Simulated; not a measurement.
**C2H6FIn (SMILES C[CH](F)[InH2]) at wB97X/def2-SVP (core potential)**

Aim: the vertical singlet–triplet gap of C2H6FIn at wB97X/def2-SVP (core potential), from 2 runs. 

The calculation is run with an electronic-structure code.

65 further runs of the same task are left out: 65 set aside as unsound or not needed.

## Step 1: The system as given

C2H6FIn: 10 atoms, total charge 0, spin state singlet. As SMILES, `C[CH](F)[InH2]`. Geometry: relaxed at PBE0-D4/def2-TZVP.

Bond lengths: C1–C2 1.503 Å, C2–F3 1.414 Å, C2–In4 2.197 Å, C1–H5 1.095 Å, C1–H6 1.092 Å, C1–H7 1.094 Å, C2–H8 1.094 Å, In4–H9 1.729 Å, In4–H10 1.726 Å. Some angles: C1–C2–F3 108.7°, C1–C2–In4 116.7°, F3–C2–In4 102.3°, C1–C2–H8 110.5°, F3–C2–H8 105.8°, In4–C2–H8 111.9°, C2–C1–H5 111.0°, C2–C1–H6 111.9°, C2–C1–H7 109.8°, C2–In4–H9 117.1°.

## Step 2: A single-point energy at wB97X/def2-SVP (core potential)

molecule.yaml

```yaml
crystal:
  periodic: [false, false, false]
  atoms:
    - {symbol: C, position_ang: [-0.140800, 1.253600, -0.575200]}
    - {symbol: C, position_ang: [0.633800, 0.180000, 0.137200]}
    - {symbol: F, position_ang: [0.870200, 0.597100, 1.467800]}
    - {symbol: In, position_ang: [-0.385200, -1.745500, 0.423800]}
    - {symbol: H, position_ang: [0.391300, 2.210500, -0.541500]}
    - {symbol: H, position_ang: [-1.131900, 1.397600, -0.139100]}
    - {symbol: H, position_ang: [-0.271900, 0.979300, -1.626600]}
    - {symbol: H, position_ang: [1.621200, 0.055100, -0.315800]}
    - {symbol: H, position_ang: [-2.079900, -1.696200, 0.762700]}
    - {symbol: H, position_ang: [0.493100, -3.231500, 0.406600]}
basis:
  gaussian:
    orbitals: def2-SVP
magnetization:
  spin_polarized: false
  initial_magnetization: 0
hamiltonian:
  xc: {name: wB97X}
accuracy: high
output: {orbitals: {seedname: orbitals}}
```

Started as:

```console
$ dft run molecule.yaml --threads 1 --pin off --max-ram 3480MiB --events-out events.jsonl --progress --plain --runs-dir runs
```

Log:

```text
Warning: RAYON_NUM_THREADS=1 ignored (pool sized by the plan → 1); use --threads N
Functional definition: wB97X
  name "wB97X"
  parameter omega = 0.3/bohr
  parameter cx = 0.157706
  parameter cx1 = 0.726479
  parameter cx2 = 1.04760
  parameter cx3 = -5.70635
  parameter cx4 = 13.2794
  parameter css1 = -4.33879
  parameter css2 = 18.2308
  parameter css3 = -31.7430
  parameter css4 = 17.2901
  parameter cos1 = 2.37031
  parameter cos2 = -11.3995
  parameter cos3 = 6.58405
  parameter cos4 = -3.78132
  exchange = spin_sum(e_x_unif_sr(omega)*poly(b97_u_x, 1 - cx, cx1, cx2, cx3, cx4)) + cx*exact_x_sr(omega)
      + exact_x_lr(omega)
  correlation = spin_sum(e_c_pw_same_spin*poly(b97_u_same, 1, css1, css2, css3, css4))
      + integral(e_c_pw_opposite_spin*poly(b97_u_opposite, 1, cos1, cos2, cos3, cos4))
2448 factors; integrals over basis functions are off by at most 3.5e-9 eV
429 factors; integrals over basis functions are off by at most 2.5e-9 eV
mean field evaluation 1: about -10054.7634 eV, gradient 3.2e1 eV
mean field evaluation 2: about -10056.0838 eV, gradient 2.5e1 eV
mean field evaluation 4: about -10057.2405 eV, gradient 1.7e0 eV
mean field evaluation 8: about -10057.3443 eV, gradient 1.1e-1 eV
mean field evaluation 16: about -10057.3444 eV, gradient 8.9e-5 eV
mean field -10057.34435521 eV, -369.6005879411 hartree, gradient 6.3e-8 eV, S^2 0.000000; 0 other end points of the search recorded, 0 dependent functions left out
reference -10057.34435122 eV, -369.6005877943 hartree; 24, 24 occupied and 74, 74 virtual orbitals, 2448 factors
Total energy: -10057.34435122 eV, -369.6005877943 hartree
```

Run time: 33 s. Hardware: 1 thread of Arm Neoverse V2, shared host; peak memory 0.66 GiB.

## Step 3: The triplet at the same level

molecule.yaml: that of step 2 with these lines changed.

```diff
@@ -1 +1,4 @@
+basis:
+  gaussian:
+    orbitals: def2-SVP
 crystal:
@@ -13,8 +16,5 @@
     - {symbol: H, position_ang: [0.493100, -3.231500, 0.406600]}
-basis:
-  gaussian:
-    orbitals: def2-SVP
 magnetization:
-  spin_polarized: false
-  initial_magnetization: 0
+  spin_polarized: true
+  initial_magnetization: 2
 hamiltonian:
```

Started as:

```console
$ dft run molecule.yaml --threads 1 --pin off --max-ram 3480MiB --events-out events.jsonl --progress --plain --runs-dir runs
```

Log, cut to the lines that bear on the results:

```text
Warning: RAYON_NUM_THREADS=1 ignored (pool sized by the plan → 1); use --threads N
[... 2 set-up lines as earlier in the session ...]
[...]
      + exact_x_lr(omega)
[...]
      + integral(e_c_pw_opposite_spin*poly(b97_u_opposite, 1, cos1, cos2, cos3, cos4))
2448 factors; integrals over basis functions are off by at most 3.5e-9 eV
429 factors; integrals over basis functions are off by at most 2.5e-9 eV
[...]
mean field -10053.26126603 eV, -369.4505371815 hartree, gradient 7.3e-8 eV, S^2 2.004189; 4 other end points of the search recorded, 0 dependent functions left out
reference -10053.26126392 eV, -369.4505371039 hartree; 25, 23 occupied and 73, 75 virtual orbitals, 2448 factors
Total energy: -10053.26126392 eV, -369.4505371039 hartree
```

It took 1.7 min on 1 thread of Arm Neoverse V2, shared host; peak memory 1.1 GiB.

## Step 4: Outcome

At wB97X/def2-SVP (core potential):

| quantity | value |
| --- | --- |
| singlet: total energy | -369.60059 Eh |
| singlet: HOMO energy | -9.25 eV |
| singlet: LUMO energy | 0.08 eV |
| singlet: HOMO–LUMO gap | 9.34 eV |
| triplet: total energy | -369.45054 Eh |
| triplet: HOMO energy (highest over α and β) | -5.10 eV |
| triplet: LUMO energy (lowest over α and β) | -3.67 eV |
| triplet: ⟨S²⟩ | 2.004 |
| vertical energy of the triplet above the singlet | 4.083 eV |

What this shows: At this shape the triplet lies 4.08 eV (394 kJ/mol) above the singlet.
